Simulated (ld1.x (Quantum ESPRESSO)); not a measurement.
# Pseudopotential generation for Zn: PAW, LDA (PW92)

Task: generate the file, and judge it by its errors in other configurations, its logarithmic derivatives, its ghosts and its cutoff.

The numbers are computed with ld1.x (Quantum ESPRESSO) 7.5 (LDA (PW92), scalar-relativistic, spin-unpolarised reference atom).

## (1) The design

The settings as typed:

- element: zinc (Zn, Z = 30)
- type: PAW
- frozen core: [Ar]
- valence charge: 12
- reference configuration: 3d10 4s1.75 4p0.25
- partial waves: 4s (bound): rcut 1.70, rcutus 1.85 bohr; 4s channel at 0.75 Ry: rcut 1.70, rcutus 1.85 bohr; 4p (bound): rcut 2.40, rcutus 3.15 bohr; 4p channel at 0.9 Ry: rcut 2.40, rcutus 3.15 bohr; 3d (bound): rcut 1.05, rcutus 1.35 bohr; 3d channel at 0.8 Ry: rcut 1.05, rcutus 1.35 bohr; 4f channel at 0.3 Ry: rcut 1.85, rcutus 2.45 bohr; 4f channel at 2.3 Ry: rcut 1.85, rcutus 2.45 bohr
- local potential: all-electron potential smoothed inside 1.10 bohr (lloc = -1)
- core correction: a·sin(br)/r model core, default radius (core density twice the valence density)
- augmentation charge: BG, radius 0.85 bohr

The nodes and maxima of the atom's own shells, from an earlier all-electron run, set the scale for the radii.

All-electron outer shells of the reference configuration (LDA (PW92), scalar-relativistic, ld1.x):

| shell | level (eV) | outermost node (bohr) | outermost maximum (bohr) |
| --- | --- | --- | --- |
| 3s | -129.23 | 0.28 | 0.59 |
| 3p | -83.87 | 0.25 | 0.59 |
| 3d | -11.02 | – | 0.56 |
| 4s | -6.62 | 0.85 | 2.06 |
| 4p | -1.54 | 0.92 | 3.00 |

## (2) The generation run

The input, Zn.in:

```
 &input
   title='Zn', zed=30., rel=1, dft='PW', iswitch=3,
   config='[Ar] 3d10 4s1.75 4p0.25 4f-2',
   nld=4, rlderiv=3.40, eminld=-3.0, emaxld=5.0, deld=0.02
 /
 &inputp
   pseudotype=3, lpaw=.true., tm=.true., lloc=-1, rcloc=1.10,
   nlcc=.true.,
   which_augfun='BG', rmatch_augfun=0.85,
   file_pseudopw='Zn.UPF', file_wfcaegen='ae.wfc', file_wfcncgen='nc.wfc', file_beta='beta', file_chi='chi', file_wfcusgen='us.wfc'
 /
8
4S  1  0   1.75   0.00  1.70  1.85  0.0
4S  1  0   0.00   0.75  1.70  1.85  0.0
4P  2  1   0.25   0.00  2.40  3.15  0.0
4P  2  1   0.00   0.90  2.40  3.15  0.0
3D  3  2  10.00   0.00  1.05  1.35  0.0
3D  3  2   0.00   0.80  1.05  1.35  0.0
4F  4  3  -2.00   0.30  1.85  2.45  0.0
4F  4  3  -2.00   2.30  1.85  2.45  0.0
 &test
   configts(1)='3d10 4s1.75 4p0.25'
 /
```

Launch:

```sh
$ ld1.x < Zn.in > Zn.out
```

The output, Zn.out (without the banner and most projector matrices):

```text
     Program LD1 v.7.5
     --------------------------- All-electron run ----------------------------

     Zn
     scalar relativistic calculation

     atomic number is 30.00
     dft =PW   lsd =0 sic =0 latt =0  beta=0.20 tr2=1.0E-14
     Exchange-correlation= PW
                           (   1   4   0   0   0   0   0)
     mesh =1201 r(mesh) =  99.36527 a.u. xmin = -7.00 dx = 0.01250
     1 Ry =  13.60569312 eV, c = 137.03599908

     n l     nl                  e(Ry)          e(Ha)          e(eV)
     1 0     1S 1( 2.00)      -698.8111      -349.4055     -9507.8093
     2 0     2S 1( 2.00)       -85.0193       -42.5097     -1156.7468
     2 1     2P 1( 6.00)       -73.7948       -36.8974     -1004.0288
     3 0     3S 1( 2.00)        -9.4982        -4.7491      -129.2291
     3 1     3P 1( 6.00)        -6.1641        -3.0820       -83.8668
     3 2     3D 1(10.00)        -0.8097        -0.4049       -11.0166
     4 0     4S 1( 1.75)        -0.4864        -0.2432        -6.6184
     4 1     4P 1( 0.25)        -0.1132        -0.0566        -1.5402

     final scf error:  9.8E-15 reached in  26 iterations

     Etot =   -3586.547672 Ry,   -1793.273836 Ha,  -48797.466990 eV

     Ekin =    3642.180083 Ry,    1821.090042 Ha,   49554.384514 eV
     Encl =   -8646.979417 Ry,   -4323.489708 Ha, -117648.148385 eV
     Eh   =    1555.743212 Ry,     777.871606 Ha,   21166.964722 eV
     Exc  =    -137.491550 Ry,     -68.745775 Ha,   -1870.667841 eV

     normalization and overlap integrals

     s(1S/1S) =  1.000000  <r> =   0.0504  <r2> =    0.0034  r(max) =   0.0329
     s(2S/2S) =  1.000000  <r> =   0.2266  <r2> =    0.0606  r(max) =   0.1894
     s(2P/2P) =  1.000000  <r> =   0.1985  <r2> =    0.0483  r(max) =   0.1513
     s(3S/3S) =  1.000000  <r> =   0.6824  <r2> =    0.5386  r(max) =   0.5908
     s(3P/3P) =  1.000000  <r> =   0.7141  <r2> =    0.6034  r(max) =   0.5908
     s(3D/3D) =  1.000000  <r> =   0.9098  <r2> =    1.1252  r(max) =   0.5620
     s(4S/4S) =  1.000000  <r> =   2.6082  <r2> =    7.9823  r(max) =   2.0623
     s(4P/4P) =  1.000000  <r> =   4.1093  <r2> =   20.7192  r(max) =   3.0006

     ------------------------ End of All-electron run ------------------------

     --------------------- Generating PAW atomic setup --------------------

      Generating local potential from pseudized AE potential:
      Matching radius rcloc =   1.1000

      Local pseudo, rcloc= 1.104 Estimated cut-off energy=    20.39 Ry

      Computing core charge for nlcc:

       r > 0.33 : true rho core
       r < 0.33 : rho core = a sin(br)/r    a=  58.35  b=   7.23

      Integrated core pseudo-charge :  11.02
      Wfc-us  4S rcutus= 1.866  Estimated cut-off energy=    12.37 Ry
      Wfc-us  4S rcutus= 1.866  Estimated cut-off energy=    14.23 Ry
      Wfc-us  4P rcutus= 3.154  Estimated cut-off energy=     7.57 Ry
      Wfc-us  4P rcutus= 3.154  Estimated cut-off energy=    11.93 Ry
      Wfc-us  3D rcutus= 1.348  Estimated cut-off energy=    64.14 Ry
      Wfc-us  3D rcutus= 1.348  Estimated cut-off energy=   101.61 Ry
      Wfc-us  4F rcutus= 2.457  Estimated cut-off energy=    22.97 Ry
      Wfc-us  4F rcutus= 2.457  Estimated cut-off energy=    24.77 Ry

     Required augmentation: BG   radius:    0.850000
     Message from routine us2paw:
     WARNING: using Bloechl style augmentation functions is not a good idea, as analytical overlap are not implemented in pwscf: use BESSEL or GAUSS instead.
     Message from routine us2paw:
     WARNING: using Bloechl style augmentation functions is not a good idea, as analytical overlap are not implemented in pwscf: use BESSEL or GAUSS instead.
     Message from routine us2paw:
     WARNING: using Bloechl style augmentation functions is not a good idea, as analytical overlap are not implemented in pwscf: use BESSEL or GAUSS instead.
     Message from routine us2paw:
     WARNING: using Bloechl style augmentation functions is not a good idea, as analytical overlap are not implemented in pwscf: use BESSEL or GAUSS instead.
     [... 1 repeated line left out ...]
     WARNING: using Bloechl style augmentation functions is not a good idea, as analytical overlap are not implemented in pwscf: use BESSEL or GAUSS instead.
     [... 1 repeated line left out ...]
     WARNING: using Bloechl style augmentation functions is not a good idea, as analytical overlap are not implemented in pwscf: use BESSEL or GAUSS instead.
     [... 1 repeated line left out ...]
     WARNING: using Bloechl style augmentation functions is not a good idea, as analytical overlap are not implemented in pwscf: use BESSEL or GAUSS instead.
     [... 1 repeated line left out ...]
     WARNING: using Bloechl style augmentation functions is not a good idea, as analytical overlap are not implemented in pwscf: use BESSEL or GAUSS instead.
     [... 1 repeated line left out ...]
     WARNING: using Bloechl style augmentation functions is not a good idea, as analytical overlap are not implemented in pwscf: use BESSEL or GAUSS instead.
     [... 1 repeated line left out ...]
     WARNING: using Bloechl style augmentation functions is not a good idea, as analytical overlap are not implemented in pwscf: use BESSEL or GAUSS instead.
     [... 1 repeated line left out ...]
     WARNING: using Bloechl style augmentation functions is not a good idea, as analytical overlap are not implemented in pwscf: use BESSEL or GAUSS instead.
     [... 1 repeated line left out ...]
     WARNING: using Bloechl style augmentation functions is not a good idea, as analytical overlap are not implemented in pwscf: use BESSEL or GAUSS instead.
     [... 1 repeated line left out ...]
     WARNING: using Bloechl style augmentation functions is not a good idea, as analytical overlap are not implemented in pwscf: use BESSEL or GAUSS instead.
     [... 1 repeated line left out ...]
     WARNING: using Bloechl style augmentation functions is not a good idea, as analytical overlap are not implemented in pwscf: use BESSEL or GAUSS instead.
     [... 1 repeated line left out ...]
     WARNING: using Bloechl style augmentation functions is not a good idea, as analytical overlap are not implemented in pwscf: use BESSEL or GAUSS instead.
     [... 1 repeated line left out ...]
     WARNING: using Bloechl style augmentation functions is not a good idea, as analytical overlap are not implemented in pwscf: use BESSEL or GAUSS instead.
     [... 1 repeated line left out ...]
     WARNING: using Bloechl style augmentation functions is not a good idea, as analytical overlap are not implemented in pwscf: use BESSEL or GAUSS instead.
     [... 1 repeated line left out ...]
     WARNING: using Bloechl style augmentation functions is not a good idea, as analytical overlap are not implemented in pwscf: use BESSEL or GAUSS instead.
     [... 1 repeated line left out ...]
     WARNING: using Bloechl style augmentation functions is not a good idea, as analytical overlap are not implemented in pwscf: use BESSEL or GAUSS instead.
     [... 1 repeated line left out ...]
     WARNING: using Bloechl style augmentation functions is not a good idea, as analytical overlap are not implemented in pwscf: use BESSEL or GAUSS instead.
     [... 1 repeated line left out ...]
     WARNING: using Bloechl style augmentation functions is not a good idea, as analytical overlap are not implemented in pwscf: use BESSEL or GAUSS instead.
     [... 1 repeated line left out ...]
     WARNING: using Bloechl style augmentation functions is not a good idea, as analytical overlap are not implemented in pwscf: use BESSEL or GAUSS instead.
     [... 1 repeated line left out ...]
     WARNING: using Bloechl style augmentation functions is not a good idea, as analytical overlap are not implemented in pwscf: use BESSEL or GAUSS instead.
     [... 1 repeated line left out ...]
     WARNING: using Bloechl style augmentation functions is not a good idea, as analytical overlap are not implemented in pwscf: use BESSEL or GAUSS instead.
     [... 1 repeated line left out ...]
     WARNING: using Bloechl style augmentation functions is not a good idea, as analytical overlap are not implemented in pwscf: use BESSEL or GAUSS instead.
     [... 1 repeated line left out ...]
     WARNING: using Bloechl style augmentation functions is not a good idea, as analytical overlap are not implemented in pwscf: use BESSEL or GAUSS instead.
     [... 1 repeated line left out ...]
     WARNING: using Bloechl style augmentation functions is not a good idea, as analytical overlap are not implemented in pwscf: use BESSEL or GAUSS instead.
     [... 1 repeated line left out ...]
     WARNING: using Bloechl style augmentation functions is not a good idea, as analytical overlap are not implemented in pwscf: use BESSEL or GAUSS instead.
     Gaussians generated with zeta:    44.771843

     Estimated PAW energy = -238.278724 Ryd

     The PAW screened D coefficients
     0.85770     0.98864     0.00000     0.00000     0.00000     0.00000
     0.00000     0.00000
     0.98864     1.14213     0.00000     0.00000     0.00000     0.00000
     0.00000     0.00000
     0.00000     0.00000     0.18841     0.25891     0.00000     0.00000
     0.00000     0.00000
     0.00000     0.00000     0.25891     0.36199     0.00000     0.00000
     0.00000     0.00000
     0.00000     0.00000     0.00000     0.00000    -1.92543    -1.07297
     0.00000     0.00000
     0.00000     0.00000     0.00000     0.00000    -1.07297    -0.83199
     0.00000     0.00000
     0.00000     0.00000     0.00000     0.00000     0.00000     0.00000
    -0.00177    -0.00453
     0.00000     0.00000     0.00000     0.00000     0.00000     0.00000
    -0.00453     0.00209

     The PAW descreened D coefficients (US)
    -1.63084    -1.98284     0.00000     0.00000     0.00000     0.00000
     0.00000     0.00000
    -1.98284    -2.39057     0.00000     0.00000     0.00000     0.00000
     0.00000     0.00000
     0.00000     0.00000    -1.70802    -2.15848     0.00000     0.00000
     0.00000     0.00000
     0.00000     0.00000    -2.15848    -2.88264     0.00000     0.00000
     0.00000     0.00000
     0.00000     0.00000     0.00000     0.00000    23.96518    13.30836
     0.00000     0.00000
     0.00000     0.00000     0.00000     0.00000    13.30836     7.06577
     0.00000     0.00000
     0.00000     0.00000     0.00000     0.00000     0.00000     0.00000
    -0.14524    -0.04209
     0.00000     0.00000     0.00000     0.00000     0.00000     0.00000
    -0.04209     0.17391

     ------------------- End of pseudopotential generation -------------------

     [... the all-electron block is printed once more ...]


     Computing logarithmic derivative in   3.37897
     Computing logarithmic derivative in   3.37897
     Computing the partial wave expansion
     R is outside the sphere for l=    0 j= 0.00
     R is outside the sphere for l=    0 j= 0.00
     R is outside the sphere for l=    1 j= 0.00
     R is outside the sphere for l=    1 j= 0.00
     R is outside the sphere for l=    2 j= 0.00
     R is outside the sphere for l=    2 j= 0.00
     R is outside the sphere for l=    3 j= 0.00
     R is outside the sphere for l=    3 j= 0.00

     ---------------------- Testing the pseudopotential ----------------------

     Zn
     scalar relativistic calculation

     atomic number is 30.00   valence charge is 12.00
     dft = SLA  PW   NOGX NOGC   lsd =0 sic =0 latt =0  beta=0.20 tr2=1.0E-14
     mesh =1201 r(mesh) =  99.36527 xmin = -7.00 dx = 0.01250

     n l     nl             e AE (Ry)        e PS (Ry)    De AE-PS (Ry)
     3 2     3D   1(10.00)       -0.80970       -0.80971        0.00001
     1 0     4S   1( 1.75)       -0.48644       -0.48645        0.00000
     2 1     4P   1( 0.25)       -0.11321       -0.11321        0.00000

     eps = 6.1E-15  iter =  5

     Etot =   -3586.547672 Ry,   -1793.273836 Ha,  -48797.466990 eV
     Etotps =  -238.278758 Ry,    -119.139379 Ha,   -3241.947663 eV

     Ekin =     227.045214 Ry,     113.522607 Ha,    3089.107513 eV
     Encl =    -450.378376 Ry,    -225.189188 Ha,   -6127.709969 eV
     Ehrt =     122.545934 Ry,      61.272967 Ha,    1667.322372 eV
     Ecxc =    -137.491531 Ry,     -68.745766 Ha,   -1870.667579 eV
     (Ecc =     -28.050821 Ry,     -14.025411 Ha,    -381.650866 eV)

     ---------------------- End of pseudopotential test ----------------------
```

Wall time 2.5 s (1 thread of Neoverse-V1, shared host). This counts the later configuration tests of the new file too.

All-electron and pseudo partial waves u(r) = r·R(r), from the program's wave files:

```tsv
r (bohr)	4p AE	4p PS
0.158	0.0855	0.0055
0.315	-0.0765	0.0215
0.473	-0.1662	0.0475
0.630	-0.1485	0.0815
0.788	-0.0757	0.1223
0.945	0.0138	0.1672
1.102	0.1023	0.2143
1.260	0.1830	0.2619
1.418	0.2529	0.3075
1.575	0.3114	0.3493
1.732	0.3598	0.3865
1.890	0.3993	0.4184
2.047	0.4306	0.4443
2.205	0.4550	0.4647
2.362	0.4732	0.4797
2.520	0.4863	0.4902
2.678	0.4948	0.4967
2.835	0.4994	0.5001
2.992	0.5007	0.5008
3.150	0.4992	0.4992
3.308	0.4953	0.4953
3.465	0.4894	0.4894
3.622	0.4819	0.4819
3.780	0.4728	0.4728
3.938	0.4627	0.4627
4.095	0.4517	0.4517
```

(Continued in part 2 of 2.)
